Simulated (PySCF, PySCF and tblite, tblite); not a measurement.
# C₂H₉FN₂Si₂: a scan of pyramidal angle, part 2 of 2

PySCF and tblite. Atoms count from 0. Earlier steps stand in the parts before.

### 9 Shieldings, coordinate held at 2.8: BP86/pcSseg-1

The job: settings as JSON, then the geometry in Å.

```
{"job": {"kind": "nmr", "xc": "BP86", "basis": "pcSseg-1", "every": 1, "pop": false}, "charge": 0, "multiplicity": 1}
C     -2.348937    -0.333544     0.054592
N     -0.973848     0.059624     0.084694
C     -0.059337    -0.607104    -0.838862
Si     1.516746     0.357877    -0.317258
N      2.851106    -0.666400     0.051281
F      2.138928     1.226379    -1.541494
Si    -0.158589     1.302597     0.956591
H     -2.806963    -0.120999    -0.919867
H     -2.897954     0.210251     0.820520
H     -2.451490    -1.408542     0.245813
H     -0.373580    -0.457532    -1.877535
H     -0.050402    -1.687448    -0.660381
H      2.778500    -1.332613     0.800958
H      3.777415    -0.273682     0.013227
H     -0.248454     1.102096     2.415030
H     -0.674872     2.657372     0.691442
```

Log:

```text
coarse grid: 14216 points
cycle   1  E = -869.8392993648  dE =  6.849e-01  |g| = 8.716e-01  |ddm| = 3.717e+00
cycle   2  E = -869.3433722748  dE =  4.959e-01  |g| = 1.769e+00  |ddm| = 2.971e+00
cycle   3  E = -869.9836685210  dE = -6.403e-01  |g| = 2.218e-01  |ddm| = 2.459e+00
cycle   4  E = -869.9939539875  dE = -1.029e-02  |g| = 8.497e-02  |ddm| = 3.015e-01
cycle   5  E = -869.9951428399  dE = -1.189e-03  |g| = 3.270e-02  |ddm| = 1.179e-01
cycle   6  E = -869.9953936927  dE = -2.509e-04  |g| = 9.974e-03  |ddm| = 5.087e-02
cycle   7  E = -869.9954182753  dE = -2.458e-05  |g| = 3.022e-03  |ddm| = 1.517e-02
cycle   8  E = -869.9954204407  dE = -2.165e-06  |g| = 5.106e-04  |ddm| = 3.875e-03
final grid: 128208 points
cycle   9  E = -870.0486231825  dE = -3.893e-05  |g| = 6.883e-03  |ddm| = 2.512e-02
cycle  10  E = -870.0486062108  dE =  1.697e-05  |g| = 1.133e-02  |ddm| = 1.502e-02
cycle  11  E = -870.0486314550  dE = -2.524e-05  |g| = 1.477e-03  |ddm| = 1.143e-02
cycle  12  E = -870.0486318734  dE = -4.184e-07  |g| = 4.899e-04  |ddm| = 1.877e-03
cycle  13  E = -870.0486319181  dE = -4.467e-08  |g| = 1.371e-04  |ddm| = 4.820e-04
cycle  14  E = -870.0486319401  dE = -2.203e-08  |g| = 4.004e-05  |ddm| = 2.110e-04
cycle  15  E = -870.0486319404  dE = -3.463e-10  |g| = 1.273e-05  |ddm| = 5.828e-05
converged SCF energy = -870.0486319404

GIAO shielding tensors (ppm)
atom      isotropic    diamagn.    paramagn.     s11        s22        s33       span
  0 C      139.688     243.212    -103.524    114.611    123.559    180.893     66.282
  1 N      242.486     331.362     -88.876    208.050    237.768    281.640     73.589
  2 C      112.800     254.924    -142.124     64.772    114.561    159.068     94.296
  3 Si     314.513     879.279    -564.765    246.571    313.506    383.463    136.893
  4 N      234.943     316.634     -81.691    190.985    250.261    263.582     72.597
  5 F      339.483     468.541    -129.058    292.816    351.167    374.467     81.652
  6 Si     353.018     883.586    -530.567    238.325    338.377    482.353    244.028
  7 H       28.902      28.688       0.214     24.649     26.840     35.217     10.567
  8 H       28.738      29.106      -0.369     23.946     27.023     35.244     11.298
  9 H       29.046      29.239      -0.193     24.871     26.958     35.308     10.437
 10 H       28.208      32.534      -4.326     25.121     26.575     32.928      7.808
 11 H       28.464      33.474      -5.010     25.211     26.968     33.212      8.001
 12 H       31.346      31.780      -0.434     24.304     27.808     41.926     17.622
 13 H       30.851      28.281       2.571     23.952     27.463     41.138     17.186
 14 H       25.888      30.717      -4.829     22.524     23.709     31.430      8.906
 15 H       25.738      30.352      -4.613     22.416     23.558     31.241      8.824
```

Run time: 35 s. Hardware: 1 thread of Intel Xeon Platinum 8488C, shared host; peak memory 0.69 GiB.

Key values: HOMO -5.03 eV, LUMO -0.89 eV; dipole 2.10 D.

### 10 Shieldings, coordinate held at -3.8: BP86/pcSseg-1

The job: settings as JSON, then the geometry in Å.

```
{"job": {"kind": "nmr", "xc": "BP86", "basis": "pcSseg-1", "every": 1, "pop": false}, "charge": 0, "multiplicity": 1}
C     -2.352996    -0.323561     0.037961
N     -0.994120     0.123646     0.016130
C     -0.062701    -0.595086    -0.850101
Si     1.514283     0.363756    -0.321512
N      2.840986    -0.669893     0.048375
F      2.147989     1.239401    -1.534196
Si    -0.158449     1.297003     0.962778
H     -2.825665    -0.202995    -0.944478
H     -2.914479     0.257478     0.766469
H     -2.415238    -1.384522     0.312570
H     -0.353462    -0.494523    -1.900641
H     -0.062902    -1.665995    -0.619025
H      2.763389    -1.338300     0.795579
H      3.769831    -0.283147     0.012842
H     -0.215753     1.046750     2.417589
H     -0.688476     2.654041     0.753931
```

Log:

```text
coarse grid: 14216 points
cycle   1  E = -869.8392108743  dE =  6.848e-01  |g| = 8.714e-01  |ddm| = 3.718e+00
cycle   2  E = -869.3430303000  dE =  4.962e-01  |g| = 1.770e+00  |ddm| = 2.971e+00
cycle   3  E = -869.9834838204  dE = -6.405e-01  |g| = 2.232e-01  |ddm| = 2.456e+00
cycle   4  E = -869.9938772693  dE = -1.039e-02  |g| = 8.488e-02  |ddm| = 3.003e-01
cycle   5  E = -869.9950657109  dE = -1.188e-03  |g| = 3.271e-02  |ddm| = 1.187e-01
cycle   6  E = -869.9953194175  dE = -2.537e-04  |g| = 9.971e-03  |ddm| = 5.119e-02
cycle   7  E = -869.9953441756  dE = -2.476e-05  |g| = 3.029e-03  |ddm| = 1.517e-02
cycle   8  E = -869.9953463028  dE = -2.127e-06  |g| = 5.156e-04  |ddm| = 3.892e-03
final grid: 128208 points
cycle   9  E = -870.0485490007  dE = -3.980e-05  |g| = 6.843e-03  |ddm| = 2.554e-02
cycle  10  E = -870.0485326780  dE =  1.632e-05  |g| = 1.119e-02  |ddm| = 1.468e-02
cycle  11  E = -870.0485571171  dE = -2.444e-05  |g| = 1.444e-03  |ddm| = 1.112e-02
cycle  12  E = -870.0485574436  dE = -3.265e-07  |g| = 4.636e-04  |ddm| = 1.809e-03
cycle  13  E = -870.0485574845  dE = -4.090e-08  |g| = 1.283e-04  |ddm| = 4.377e-04
cycle  14  E = -870.0485574880  dE = -3.566e-09  |g| = 4.027e-05  |ddm| = 2.000e-04
cycle  15  E = -870.0485574884  dE = -3.492e-10  |g| = 1.297e-05  |ddm| = 5.910e-05
converged SCF energy = -870.0485574884

GIAO shielding tensors (ppm)
atom      isotropic    diamagn.    paramagn.     s11        s22        s33       span
  0 C      139.534     243.271    -103.737    114.198    123.582    180.820     66.623
  1 N      242.756     331.372     -88.616    207.886    238.272    282.111     74.225
  2 C      112.663     255.067    -142.404     64.327    114.316    159.347     95.020
  3 Si     314.156     879.281    -565.125    245.584    312.981    383.903    138.319
  4 N      234.624     316.634     -82.010    190.922    250.172    262.779     71.857
  5 F      341.365     468.538    -127.173    293.682    352.440    377.974     84.292
  6 Si     352.842     883.588    -530.746    237.083    338.559    482.885    245.803
  7 H       28.881      28.645       0.236     24.628     26.702     35.311     10.683
  8 H       28.738      29.100      -0.362     23.941     27.028     35.244     11.302
  9 H       29.057      29.304      -0.248     24.891     27.097     35.182     10.291
 10 H       28.143      32.450      -4.306     24.960     26.427     33.043      8.083
 11 H       28.548      33.623      -5.076     25.338     27.164     33.141      7.804
 12 H       31.349      31.797      -0.448     24.318     27.824     41.905     17.587
 13 H       30.854      28.288       2.566     23.950     27.457     41.155     17.206
 14 H       25.849      30.726      -4.877     22.570     23.685     31.292      8.722
 15 H       25.771      30.358      -4.587     22.345     23.600     31.368      9.023
```

Wall time 37 s (1 thread of Intel Xeon Platinum 8488C, shared host); peak memory 0.7 GiB.

In short: HOMO -5.03 eV, LUMO -0.93 eV; dipole 2.21 D.

### 11 Shieldings, coordinate held at -1.3: BP86/pcSseg-1

The job: settings as JSON, then the geometry in Å.

```
{"job": {"kind": "nmr", "xc": "BP86", "basis": "pcSseg-1", "every": 1, "pop": false}, "charge": 0, "multiplicity": 1}
C     -2.351413    -0.329081     0.039740
N     -0.986603     0.100057     0.040626
C     -0.060272    -0.597819    -0.847223
Si     1.514409     0.368660    -0.326092
N      2.837104    -0.667078     0.050360
F      2.152218     1.237974    -1.541233
Si    -0.158264     1.299296     0.959992
H     -2.810042    -0.194212    -0.948072
H     -2.916343     0.251135     0.766470
H     -2.429817    -1.391163     0.304344
H     -0.365209    -0.484723    -1.892630
H     -0.049501    -1.671690    -0.632320
H      2.750962    -1.335938     0.796033
H      3.768546    -0.286564     0.018553
H     -0.213897     1.054783     2.415421
H     -0.693411     2.653482     0.744042
```

Log:

```text
coarse grid: 14216 points
cycle   1  E = -869.8392514000  dE =  6.857e-01  |g| = 8.716e-01  |ddm| = 3.718e+00
cycle   2  E = -869.3436417458  dE =  4.956e-01  |g| = 1.769e+00  |ddm| = 2.974e+00
cycle   3  E = -869.9836156753  dE = -6.400e-01  |g| = 2.226e-01  |ddm| = 2.460e+00
cycle   4  E = -869.9939516171  dE = -1.034e-02  |g| = 8.480e-02  |ddm| = 3.004e-01
cycle   5  E = -869.9951381433  dE = -1.187e-03  |g| = 3.264e-02  |ddm| = 1.185e-01
cycle   6  E = -869.9953900047  dE = -2.519e-04  |g| = 9.965e-03  |ddm| = 5.107e-02
cycle   7  E = -869.9954146533  dE = -2.465e-05  |g| = 3.030e-03  |ddm| = 1.517e-02
cycle   8  E = -869.9954168265  dE = -2.173e-06  |g| = 5.152e-04  |ddm| = 3.887e-03
final grid: 128208 points
cycle   9  E = -870.0486146288  dE = -3.935e-05  |g| = 6.840e-03  |ddm| = 2.533e-02
cycle  10  E = -870.0485981271  dE =  1.650e-05  |g| = 1.121e-02  |ddm| = 1.477e-02
cycle  11  E = -870.0486227226  dE = -2.460e-05  |g| = 1.455e-03  |ddm| = 1.120e-02
cycle  12  E = -870.0486231613  dE = -4.386e-07  |g| = 4.708e-04  |ddm| = 1.833e-03
cycle  13  E = -870.0486232030  dE = -4.171e-08  |g| = 1.318e-04  |ddm| = 4.523e-04
cycle  14  E = -870.0486232068  dE = -3.823e-09  |g| = 3.994e-05  |ddm| = 2.047e-04
cycle  15  E = -870.0486232071  dE = -3.438e-10  |g| = 1.284e-05  |ddm| = 5.852e-05
converged SCF energy = -870.0486232071

GIAO shielding tensors (ppm)
atom      isotropic    diamagn.    paramagn.     s11        s22        s33       span
  0 C      139.638     243.236    -103.598    114.522    123.530    180.862     66.339
  1 N      242.992     331.405     -88.412    208.043    238.356    282.579     74.536
  2 C      112.695     255.045    -142.350     64.392    114.451    159.241     94.849
  3 Si     314.528     879.269    -564.740    245.790    313.228    384.567    138.777
  4 N      234.734     316.693     -81.959    190.826    250.226    263.149     72.323
  5 F      340.927     468.530    -127.603    293.722    351.963    377.095     83.373
  6 Si     353.164     883.585    -530.421    237.691    339.233    482.569    244.879
  7 H       28.906      28.670       0.236     24.679     26.760     35.280     10.601
  8 H       28.737      29.090      -0.353     23.947     27.023     35.240     11.292
  9 H       29.032      29.266      -0.233     24.831     27.032     35.235     10.404
 10 H       28.177      32.494      -4.318     25.038     26.466     33.026      7.987
 11 H       28.517      33.596      -5.080     25.284     27.113     33.153      7.869
 12 H       31.357      31.846      -0.490     24.315     27.862     41.893     17.578
 13 H       30.856      28.315       2.542     23.961     27.442     41.166     17.206
 14 H       25.859      30.719      -4.860     22.542     23.677     31.358      8.816
 15 H       25.753      30.349      -4.596     22.356     23.585     31.318      8.962
```

Run time: 34 s. Hardware: 1 thread of Intel Xeon Platinum 8488C, shared host; peak memory 0.69 GiB.

This run: HOMO -5.02 eV, LUMO -0.91 eV; dipole 2.14 D.

### 12 Shieldings, coordinate held at 1.5: BP86/pcSseg-1

The job: settings as JSON, then the geometry in Å.

```
{"job": {"kind": "nmr", "xc": "BP86", "basis": "pcSseg-1", "every": 1, "pop": false}, "charge": 0, "multiplicity": 1}
C     -2.350749    -0.333209     0.052192
N     -0.979176     0.073720     0.070420
C     -0.060364    -0.604312    -0.840424
Si     1.516160     0.359702    -0.318938
N      2.848543    -0.666197     0.052704
F      2.142080     1.225577    -1.543115
Si    -0.159147     1.305675     0.953382
H     -2.816608    -0.129901    -0.920815
H     -2.899428     0.209998     0.818797
H     -2.442308    -1.408061     0.251077
H     -0.368726    -0.465650    -1.882273
H     -0.053192    -1.682453    -0.649460
H      2.776930    -1.330610     0.804177
H      3.775201    -0.274540     0.012006
H     -0.243053     1.092903     2.410701
H     -0.673972     2.662844     0.699191
```

Log:

```text
coarse grid: 14216 points
cycle   1  E = -869.8393457034  dE =  6.846e-01  |g| = 8.716e-01  |ddm| = 3.717e+00
cycle   2  E = -869.3434893558  dE =  4.959e-01  |g| = 1.769e+00  |ddm| = 2.973e+00
cycle   3  E = -869.9836974354  dE = -6.402e-01  |g| = 2.220e-01  |ddm| = 2.460e+00
cycle   4  E = -869.9939975565  dE = -1.030e-02  |g| = 8.490e-02  |ddm| = 3.013e-01
cycle   5  E = -869.9951840617  dE = -1.187e-03  |g| = 3.267e-02  |ddm| = 1.179e-01
cycle   6  E = -869.9954354856  dE = -2.514e-04  |g| = 9.973e-03  |ddm| = 5.090e-02
cycle   7  E = -869.9954601953  dE = -2.471e-05  |g| = 3.022e-03  |ddm| = 1.518e-02
cycle   8  E = -869.9954623133  dE = -2.118e-06  |g| = 5.096e-04  |ddm| = 3.876e-03
final grid: 128208 points
cycle   9  E = -870.0486108872  dE = -3.932e-05  |g| = 6.872e-03  |ddm| = 2.502e-02
cycle  10  E = -870.0485939198  dE =  1.697e-05  |g| = 1.131e-02  |ddm| = 1.495e-02
cycle  11  E = -870.0486191440  dE = -2.522e-05  |g| = 1.468e-03  |ddm| = 1.138e-02
cycle  12  E = -870.0486196276  dE = -4.837e-07  |g| = 4.855e-04  |ddm| = 1.865e-03
cycle  13  E = -870.0486196205  dE =  7.100e-09  |g| = 1.355e-04  |ddm| = 4.746e-04
cycle  14  E = -870.0486196246  dE = -4.091e-09  |g| = 3.999e-05  |ddm| = 2.094e-04
cycle  15  E = -870.0486196250  dE = -3.467e-10  |g| = 1.278e-05  |ddm| = 5.847e-05
converged SCF energy = -870.0486196250

GIAO shielding tensors (ppm)
atom      isotropic    diamagn.    paramagn.     s11        s22        s33       span
  0 C      139.659     243.215    -103.556    114.532    123.579    180.865     66.333
  1 N      242.779     331.410     -88.631    208.009    238.268    282.061     74.052
  2 C      112.688     254.945    -142.257     64.371    114.610    159.084     94.713
  3 Si     314.436     879.285    -564.849    246.057    313.404    383.846    137.789
  4 N      234.989     316.605     -81.616    190.940    250.348    263.680     72.740
  5 F      340.016     468.544    -128.527    293.014    351.541    375.494     82.479
  6 Si     353.067     883.589    -530.522    237.860    338.926    482.415    244.555
  7 H       28.872      28.646       0.226     24.595     26.800     35.222     10.627
  8 H       28.736      29.107      -0.370     23.947     27.025     35.237     11.291
  9 H       29.056      29.259      -0.203     24.901     26.986     35.281     10.379
 10 H       28.185      32.512      -4.328     25.060     26.542     32.952      7.891
 11 H       28.480      33.515      -5.035     25.231     27.009     33.201      7.970
 12 H       31.343      31.775      -0.432     24.300     27.796     41.932     17.632
 13 H       30.858      28.277       2.581     23.949     27.478     41.147     17.198
 14 H       25.874      30.730      -4.855     22.520     23.694     31.409      8.889
 15 H       25.738      30.333      -4.595     22.393     23.557     31.264      8.871
```

Run time: 35 s. Hardware: 1 thread of Intel Xeon Platinum 8488C, shared host; peak memory 0.72 GiB.

Key values: HOMO -5.02 eV, LUMO -0.89 eV; dipole 2.12 D.

### 13 Shieldings, coordinate held at 3.9: BP86/pcSseg-1

The job: settings as JSON, then the geometry in Å.

```
{"job": {"kind": "nmr", "xc": "BP86", "basis": "pcSseg-1", "every": 1, "pop": false}, "charge": 0, "multiplicity": 1}
C     -2.348304    -0.334734     0.055956
N     -0.970732     0.049078     0.095913
C     -0.059002    -0.608653    -0.836994
Si     1.516653     0.358477    -0.317989
N      2.850814    -0.665778     0.051249
F      2.139051     1.226470    -1.542546
Si    -0.159110     1.303959     0.954760
H     -2.798915    -0.116401    -0.920742
H     -2.898488     0.210549     0.820011
H     -2.458986    -1.409526     0.243302
H     -0.378288    -0.452465    -1.873258
H     -0.046809    -1.690100    -0.666184
H      2.777861    -1.332222     0.800722
H      3.777318    -0.273495     0.013233
H     -0.249089     1.104474     2.412971
H     -0.675702     2.658700     0.688347
```

Log:

```text
coarse grid: 14216 points
cycle   1  E = -869.8393076719  dE =  6.844e-01  |g| = 8.715e-01  |ddm| = 3.717e+00
cycle   2  E = -869.3438801942  dE =  4.954e-01  |g| = 1.768e+00  |ddm| = 2.970e+00
cycle   3  E = -869.9836476817  dE = -6.398e-01  |g| = 2.214e-01  |ddm| = 2.457e+00
cycle   4  E = -869.9939045480  dE = -1.026e-02  |g| = 8.496e-02  |ddm| = 3.015e-01
cycle   5  E = -869.9950933968  dE = -1.189e-03  |g| = 3.267e-02  |ddm| = 1.177e-01
cycle   6  E = -869.9953436332  dE = -2.502e-04  |g| = 9.976e-03  |ddm| = 5.080e-02
cycle   7  E = -869.9953682196  dE = -2.459e-05  |g| = 3.020e-03  |ddm| = 1.516e-02
cycle   8  E = -869.9953703329  dE = -2.113e-06  |g| = 5.096e-04  |ddm| = 3.870e-03
final grid: 128208 points
cycle   9  E = -870.0486259157  dE = -3.873e-05  |g| = 6.892e-03  |ddm| = 2.532e-02
cycle  10  E = -870.0486088613  dE =  1.705e-05  |g| = 1.135e-02  |ddm| = 1.507e-02
cycle  11  E = -870.0486342086  dE = -2.535e-05  |g| = 1.480e-03  |ddm| = 1.147e-02
cycle  12  E = -870.0486346018  dE = -3.932e-07  |g| = 4.923e-04  |ddm| = 1.883e-03
cycle  13  E = -870.0486346966  dE = -9.475e-08  |g| = 1.378e-04  |ddm| = 4.863e-04
cycle  14  E = -870.0486346581  dE =  3.844e-08  |g| = 4.008e-05  |ddm| = 2.116e-04
cycle  15  E = -870.0486346585  dE = -3.449e-10  |g| = 1.271e-05  |ddm| = 5.815e-05
converged SCF energy = -870.0486346585

GIAO shielding tensors (ppm)
atom      isotropic    diamagn.    paramagn.     s11        s22        s33       span
  0 C      139.667     243.219    -103.552    114.576    123.568    180.858     66.283
  1 N      242.265     331.318     -89.053    208.099    237.530    281.167     73.068
  2 C      112.782     254.934    -142.152     64.787    114.540    159.020     94.233
  3 Si     314.610     879.273    -564.663    246.622    313.548    383.658    137.036
  4 N      234.980     316.632     -81.652    190.966    250.319    263.654     72.688
  5 F      339.234     468.548    -129.314    292.688    350.948    374.067     81.379
  6 Si     352.883     883.582    -530.699    238.256    338.139    482.255    243.999
  7 H       28.919      28.710       0.208     24.679     26.877     35.199     10.520
  8 H       28.735      29.104      -0.369     23.946     27.018     35.241     11.296
  9 H       29.034      29.223      -0.189     24.846     26.930     35.325     10.479
 10 H       28.224      32.556      -4.332     25.152     26.602     32.917      7.765
 11 H       28.449      33.457      -5.008     25.185     26.949     33.214      8.028
 12 H       31.340      31.781      -0.441     24.297     27.806     41.919     17.622
 13 H       30.853      28.282       2.571     23.952     27.465     41.141     17.188
 14 H       25.898      30.725      -4.828     22.517     23.717     31.459      8.942
 15 H       25.733      30.347      -4.615     22.431     23.557     31.210      8.780
```

Wall time 41 s (1 thread of Intel Xeon Platinum 8488C, shared host); peak memory 0.69 GiB.

This run: HOMO -5.03 eV, LUMO -0.88 eV; dipole 2.07 D.

### 14 The scan in numbers

The job: settings as JSON, then the geometry in Å.

```
{"job": {"smiles": "CN1C[Si](N)(F)[SiH2]1", "charge": 0, "mult": 1, "motion": "pyramidal angle", "what": "nitrogen in a small ring", "atoms": [1], "drives": [{"terms": [["t", [6, 0, 2, 1], 0.3333333333333333], ["t", [0, 2, 6, 1], 0.3333333333333333], ["t", [2, 6, 0, 1], 0.3333333333333333]], "values": [-1.3, -1, -0.7, -0.35, 0, 0.35, 0.7, 1, 1.3], "scaled": true}], "study": "scan", "seed": 315, "jobs": [{"kind": "nmr", "xc": "BP86", "basis": "pcSseg-1", "every": 1}], "xc": "BP86", "basis": "pcSseg-1", "kind": "scan"}, "charge": 0, "multiplicity": 1}
C     -2.350686    -0.336268     0.055221
N     -0.973118     0.047895     0.096515
C     -0.060836    -0.609350    -0.836185
Si     1.514941     0.357982    -0.318184
N      2.848820    -0.665872     0.052704
F      2.137317     1.224637    -1.543890
Si    -0.160524     1.302049     0.955652
H     -2.799776    -0.117478    -0.922256
H     -2.901408     0.208526     0.819302
H     -2.461819    -1.411136     0.242664
H     -0.379879    -0.453766    -1.872581
H     -0.048044    -1.690476    -0.664251
H      2.773876    -1.334414     0.800125
H      3.774729    -0.271894     0.018583
H     -0.245791     1.100811     2.413909
H     -0.675403     2.657698     0.691261
```

Log:

```text
coordinate    xTB      DFT (kcal/mol)
    -5.00    0.103    0.109
    -3.80    0.096    0.046
    -2.60    0.067    0.030
    -1.30    0.042    0.000
     0.10    0.034    0.045
     1.50    0.015    0.014
     2.80    0.005    0.004
     3.90    0.000    0.000
     5.10    0.004    0.010
```

Shieldings (ppm) of atoms that vary much, hydrogens weighed ten times:

```tsv
coordinate (°)	DFT energy (kcal/mol)	F5	H11	H7	H10	N1
-5.0	0.11	341.6	28.55	28.96	28.14	242.3
-3.8	0.05	341.4	28.55	28.88	28.14	242.8
-2.6	0.03	341.0	28.53	28.89	28.16	242.8
-1.3	0.00	340.9	28.52	28.91	28.18	243.0
0.1	0.04	340.2	28.50	28.86	28.17	242.9
1.5	0.01	340.0	28.48	28.87	28.18	242.8
2.8	0.00	339.5	28.46	28.90	28.21	242.5
3.9	0.00	339.2	28.45	28.92	28.22	242.3
5.1	0.01	339.2	28.43	28.93	28.24	242.1
```

### 15 Outcome

This closing draws on all 2 parts.

| quantity | value |
| --- | --- |
| energy range along the scan | DFT 0.11, xTB 0.10 kcal/mol |
| range of σ(F5) | 339.2 to 341.6 ppm |

In words: The DFT energy changes by 0.11 kcal/mol over the points computed, against kT of 0.59 kcal/mol at 298 K.
